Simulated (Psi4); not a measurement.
# HF/3-21G run of CH3ClFIn (SMILES [CH3][In]([F])[Cl])

What is the vertical ionisation energy of CH3ClFIn at HF/3-21G? Input form: a QCSchema input.

The calculation is run with Psi4 1.11.

6 further runs of the same task are left out: 5 that didn't finish, 1 set aside as unsound or not needed. Runs told in other sessions of the task aren't counted.

### 1 The structure to begin with

CH3ClFIn: 7 atoms, total charge 0, spin state singlet. As SMILES, `[CH3][In]([F])[Cl]`. The coordinates come from a PBE0-D4/def2-TZVP relaxation.

Bond lengths: C1–In2 2.122 Å, In2–F3 1.947 Å, In2–Cl4 2.316 Å, C1–H5 1.089 Å, C1–H6 1.090 Å, C1–H7 1.088 Å. Angles: C1–In2–F3 121.8°, C1–In2–Cl4 129.4°, F3–In2–Cl4 108.8°, In2–C1–H5 109.1°, In2–C1–H6 108.9°, In2–C1–H7 109.1°, H5–C1–H6 109.2°, H5–C1–H7 110.4°, H6–C1–H7 110.2°.

### 2 Energy and gradient at HF/3-21G

File job.json:

```json
{
 "schema_name": "qcschema_input",
 "schema_version": 1,
 "molecule": {
  "schema_name": "qcschema_molecule",
  "schema_version": 2,
  "symbols": ["C", "In", "F", "Cl", "H", "H", "H"],
  "geometry": [-0.73850497, 1.79788543, 0.80747997, 0.73888291, -1.59889727, -0.72622175, 4.35770844, -2.12688675, -1.13478054, -1.37647651, -5.15649568, -2.14578401, -2.1030762, 2.59459397, -0.51173783, -1.68431289, 1.37137425, 2.5860902, 0.80559025, 3.118804, 1.12476499],
  "molecular_charge": 0,
  "molecular_multiplicity": 1,
  "fix_symmetry": "c1"
 },
 "driver": "gradient",
 "model": {
  "method": "scf",
  "basis": "3-21G"
 },
 "keywords": {
  "puream": true,
  "e_convergence": 1e-09,
  "d_convergence": 1e-08,
  "scf_type": "pk"
 }
}
```

Launch:

```sh
$ psi4 --qcschema job.json -n 1 --memory 2200MB
```

stdout (excerpt; [...] marks lines left out):

```text
[...]
  Running in c1 symmetry.
[...]
  Nuclear repulsion =  476.680817262928429
[...]
  Multiplicity = 1
[...]
  Nalpha       = 42
  Nbeta        = 42
[...]
    Number of basis functions: 68
[...]
   @RHF iter   1: -6310.21690010015209   -3.86906e+00   8.80990e-03 ADIIS/DIIS
[...]
   @RHF iter  11: -6310.44607828676726   -1.09139e-11   6.67073e-09 DIIS
[...]
    Orbital Energies [Eh]
    ---------------------
    Doubly Occupied:
       1A   -991.757789     2A   -148.726398     3A   -138.158420
       4A   -138.157396     5A   -138.156890     6A   -104.079591
       7A    -29.608154     8A    -26.054195     9A    -25.151031
      10A    -25.146834    11A    -25.144789    12A    -17.551787
      13A    -17.550859    14A    -17.549222    15A    -17.546832
      16A    -17.546432    17A    -11.190431    18A    -10.472631
      19A     -7.935657    20A     -7.932778    21A     -7.932559
      22A     -5.053992    23A     -3.527559    24A     -3.523293
      25A     -3.517942    26A     -1.458048    27A     -1.171118
      28A     -1.155534    29A     -1.154149    30A     -1.150256
      31A     -1.143491    32A     -1.047316    33A     -0.953523
      34A     -0.588980    35A     -0.585868    36A     -0.579189
[...]
  @RHF Final Energy: -6310.44607828676726
   => Energetics <=
    Nuclear Repulsion Energy =            476.6808172629284286
    One-Electron Energy =               -9668.5042063181826961
    Two-Electron Energy =                2881.3773107684874049
    Total Energy =                      -6310.4460782867672606
[...]
 Multipole Moments:
 ------------------------------------------------------------------------------------
     Multipole            Electronic (a.u.)      Nuclear  (a.u.)        Total (a.u.)
 ------------------------------------------------------------------------------------
 L = 1.  Multiply by 2.5417464519 to convert [e a0] to [Debye]
 Dipole X            :          4.0509136           -4.5788439           -0.5279303
 Dipole Y            :         -2.7793699            4.3504033            1.5710335
 Dipole Z            :         -1.4063608            2.1083431            0.7019822
 Magnitude           :                                                    1.7998988
[...]
  -Total Gradient:
     Atom            X                  Y                   Z
    ------   -----------------  -----------------  -----------------
       1        0.004196751048    -0.003500809037    -0.001958135564
       2       -0.039692469947    -0.009811459923    -0.002125886382
       3        0.018234328199    -0.003900150343    -0.002605679991
       4        0.015768026796     0.023504102080     0.009282846830
       5       -0.002454879591    -0.001846709470    -0.005448363264
       6       -0.001264652965    -0.005134084683     0.003198818153
       7        0.005212896611     0.000689111605    -0.000343599728
[...]
```

The result, in JSON:

```text
{
 "driver": "gradient",
 "model": {
  "method": "scf",
  "basis": "3-21G"
 },
 "success": true,
 "return_result": [0.004196751048130817, -0.003500809036614594, -0.0019581355639427117, -0.03969246994683998, -0.00981145992259505, -0.002125886381652266, 0.018234328199390193, -0.003900150342588917, -0.002605679990733578, 0.015768026796158685, 0.023504102079584394, 0.009282846829594543, -0.0024548795908195253, -0.00184670946971488, -0.0054483632637031265, -0.0012646529648613902, -0.0051340846828912545, 0.003198818152594707, 0.005212896610654272, 0.0006891116051118973, -0.0003435997283031747],
 "properties": {
  "calcinfo_nbasis": 68,
  "calcinfo_nmo": 68,
  "calcinfo_nalpha": 42,
  "calcinfo_nbeta": 42,
  "calcinfo_natom": 7,
  "nuclear_repulsion_energy": 476.68081726292843,
  "return_energy": -6310.446078286767,
  "return_gradient": [0.004196751048130817, -0.003500809036614594, -0.0019581355639427117, -0.03969246994683998, -0.00981145992259505, -0.002125886381652266, 0.018234328199390193, -0.003900150342588917, -0.002605679990733578, 0.015768026796158685, 0.023504102079584394, 0.009282846829594543, -0.0024548795908195253, -0.00184670946971488, -0.0054483632637031265, -0.0012646529648613902, -0.0051340846828912545, 0.003198818152594707, 0.005212896610654272, 0.0006891116051118973, -0.0003435997283031747],
  "scf_one_electron_energy": -9668.504206318183,
  "scf_two_electron_energy": 2881.3773107684874,
  "scf_dipole_moment": [-0.5279303301348408, 1.5710334822059542, 0.7019822426360882],
  "scf_total_energy": -6310.446078286767,
  "scf_total_gradient": [0.004196751048130817, -0.003500809036614594, -0.0019581355639427117, -0.03969246994683998, -0.00981145992259505, -0.002125886381652266, 0.018234328199390193, -0.003900150342588917, -0.002605679990733578, 0.015768026796158685, 0.023504102079584394, 0.009282846829594543, -0.0024548795908195253, -0.00184670946971488, -0.0054483632637031265, -0.0012646529648613902, -0.0051340846828912545, 0.003198818152594707, 0.005212896610654272, 0.0006891116051118973, -0.0003435997283031747],
  "scf_iterations": 11
 }
}
```

Wall time 4.2 s (1 thread of AMD EPYC 7R32 (Zen 2), shared host); peak memory 0.22 GiB.

### 3 The doublet cation at the same level

File input.json:

```json
{
  "schema_name": "qcschema_input",
  "schema_version": 1,
  "molecule": {
    "schema_name": "qcschema_molecule",
    "schema_version": 2,
    "symbols": ["C", "In", "F", "Cl", "H", "H", "H"],
    "geometry": [-0.73850497, 1.79788543, 0.80747997, 0.73888291, -1.59889727, -0.72622175, 4.35770844, -2.12688675, -1.13478054, -1.37647651, -5.15649568, -2.14578401, -2.1030762, 2.59459397, -0.51173783, -1.68431289, 1.37137425, 2.5860902, 0.80559025, 3.118804, 1.12476499],
    "molecular_charge": 1,
    "molecular_multiplicity": 2,
    "fix_symmetry": "c1",
    "fix_com": true,
    "fix_orientation": true
  },
  "driver": "gradient",
  "model": {
    "method": "scf",
    "basis": "3-21G"
  },
  "keywords": {
    "reference": "uhf",
    "puream": true,
    "e_convergence": 1e-09,
    "d_convergence": 1e-08,
    "scf_type": "pk",
    "maxiter": 100,
    "scf_properties": ["QUADRUPOLE", "WIBERG_LOWDIN_INDICES", "MAYER_INDICES"]
  }
}
```

Launch:

```sh
$ psi4 --qcschema input.json -n 1 --memory 2200MB
```

stdout (excerpt; [...] marks lines left out):

```text
[...]
  Running in c1 symmetry.
[...]
  Nuclear repulsion =  476.680817262928485
[...]
  Multiplicity = 2
[...]
  Nalpha       = 42
  Nbeta        = 41
[...]
    Number of basis functions: 68
[...]
   @UHF iter   1: -6309.75305509289956   -3.40521e+00   1.00386e-02 ADIIS/DIIS
[...]
   @UHF iter  28: -6310.05738004581144   -1.45519e-11   8.06767e-09 DIIS
[...]
   @S^2 Observed:                7.555713139E-01
[...]
  @UHF Final Energy: -6310.05738004581144
   => Energetics <=
    Nuclear Repulsion Energy =            476.6808172629284854
    One-Electron Energy =               -9648.8696162066280522
    Two-Electron Energy =                2862.1314188978890343
    Total Energy =                      -6310.0573800458114420
  UHF NO Occupations:
  HONO-2 :   40  A 1.9997286
  HONO-1 :   41  A 1.9977703
  HONO-0 :   42  A 1.0000000
  LUNO+0 :   43  A 0.0022297
  LUNO+1 :   44  A 0.0002714
[...]
 Multipole Moments:
 ------------------------------------------------------------------------------------
     Multipole            Electronic (a.u.)      Nuclear  (a.u.)        Total (a.u.)
 ------------------------------------------------------------------------------------
 L = 1.  Multiply by 2.5417464519 to convert [e a0] to [Debye]
 Dipole X            :        -45.9846243           44.6117092           -1.3729151
 Dipole Y            :        165.0179794         -167.2762887           -2.2583093
 Dipole Z            :         73.3317990          -74.2322216           -0.9004226
 Magnitude           :                                                    2.7920633
 L = 2.  Multiply by 1.3450342976 to convert [e a0^2] to [Debye ang]
 Quadrupole XX       :       -280.3954630          241.0488969          -39.3465660
 Quadrupole XY       :         37.4478518          -33.8616066            3.5862453
[...]
  -Total Gradient:
     Atom            X                  Y                   Z
    ------   -----------------  -----------------  -----------------
       1        0.020324497424    -0.005590020530    -0.003870506480
       2       -0.086178689697    -0.064275124478    -0.023144583281
       3        0.032362364350     0.003879296217     0.000023942770
       4        0.038259632341     0.066047628664     0.026395397809
       5       -0.003101793677    -0.001624439395    -0.005638317615
       6       -0.001918398809    -0.004426191611     0.003744433918
       7        0.000252387956     0.005988850885     0.002489632180
[...]
```

The result, in JSON:

```text
{
 "driver": "gradient",
 "model": {
  "method": "scf",
  "basis": "3-21G"
 },
 "success": true,
 "return_result": [0.020324497423511473, -0.005590020529786965, -0.0038705064795606647, -0.08617868969655297, -0.06427512447833326, -0.023144583280936607, 0.03236236435038517, 0.003879296216875855, 2.3942770063074825e-05, 0.0382596323410341, 0.06604762866413555, 0.026395397808960823, -0.0031017936773133914, -0.0016244393947301011, -0.005638317615467736, -0.0019183988086121095, -0.004426191610941883, 0.0037444339175565777, 0.0002523879564044207, 0.0059888508850321764, 0.0024896321797887866],
 "properties": {
  "calcinfo_nbasis": 68,
  "calcinfo_nmo": 68,
  "calcinfo_nalpha": 42,
  "calcinfo_nbeta": 41,
  "calcinfo_natom": 7,
  "nuclear_repulsion_energy": 476.6808172629285,
  "return_energy": -6310.057380045811,
  "return_gradient": [0.020324497423511473, -0.005590020529786965, -0.0038705064795606647, -0.08617868969655297, -0.06427512447833326, -0.023144583280936607, 0.03236236435038517, 0.003879296216875855, 2.3942770063074825e-05, 0.0382596323410341, 0.06604762866413555, 0.026395397808960823, -0.0031017936773133914, -0.0016244393947301011, -0.005638317615467736, -0.0019183988086121095, -0.004426191610941883, 0.0037444339175565777, 0.0002523879564044207, 0.0059888508850321764, 0.0024896321797887866],
  "scf_one_electron_energy": -9648.869616206628,
  "scf_two_electron_energy": 2862.131418897889,
  "scf_dipole_moment": [-1.3729151201707168, -2.2583093002690475, -0.9004226171434766],
  "scf_total_energy": -6310.057380045811,
  "scf_total_gradient": [0.020324497423511473, -0.005590020529786965, -0.0038705064795606647, -0.08617868969655297, -0.06427512447833326, -0.023144583280936607, 0.03236236435038517, 0.003879296216875855, 2.3942770063074825e-05, 0.0382596323410341, 0.06604762866413555, 0.026395397808960823, -0.0031017936773133914, -0.0016244393947301011, -0.005638317615467736, -0.0019183988086121095, -0.004426191610941883, 0.0037444339175565777, 0.0002523879564044207, 0.0059888508850321764, 0.0024896321797887866],
  "scf_iterations": 28
 }
}
```

It took 4.5 s on 1 thread of AMD EPYC 7R32 (Zen 2), shared host; peak memory 0.22 GiB.

### 4 Summary of results

At HF/3-21G:

```
                                          quantity           value
                    singlet CH3ClFIn: total energy  -6310.44608 Eh
                   singlet CH3ClFIn: dipole moment          4.57 D
                     singlet CH3ClFIn: HOMO energy       -11.61 eV
                     singlet CH3ClFIn: LUMO energy         1.24 eV
                   singlet CH3ClFIn: HOMO–LUMO gap        12.85 eV
        singlet CH3ClFIn: largest force on an atom      2.105 eV/Å
                      doublet cation: total energy  -6310.05738 Eh
doublet cation: HOMO energy (highest over α and β)       -16.56 eV
 doublet cation: LUMO energy (lowest over α and β)        -9.22 eV
                              doublet cation: ⟨S²⟩           0.756
          doublet cation: largest force on an atom      5.655 eV/Å
vertical ionisation energy (to the doublet cation)       10.577 eV
```

**Reading.** Removing an electron at fixed nuclei costs 10.58 eV (1021 kJ/mol). The largest force (singlet CH3ClFIn) is 2.11 eV/Å: the shape isn't a stationary point for this species at this level. −ε(HOMO) before ionisation, 11.61 eV, is 1.03 eV above this ionisation energy. Relativity is left out (singlet CH3ClFIn) although the molecule holds a heavy atom. Relativity is left out (doublet cation) although the molecule holds a heavy atom.
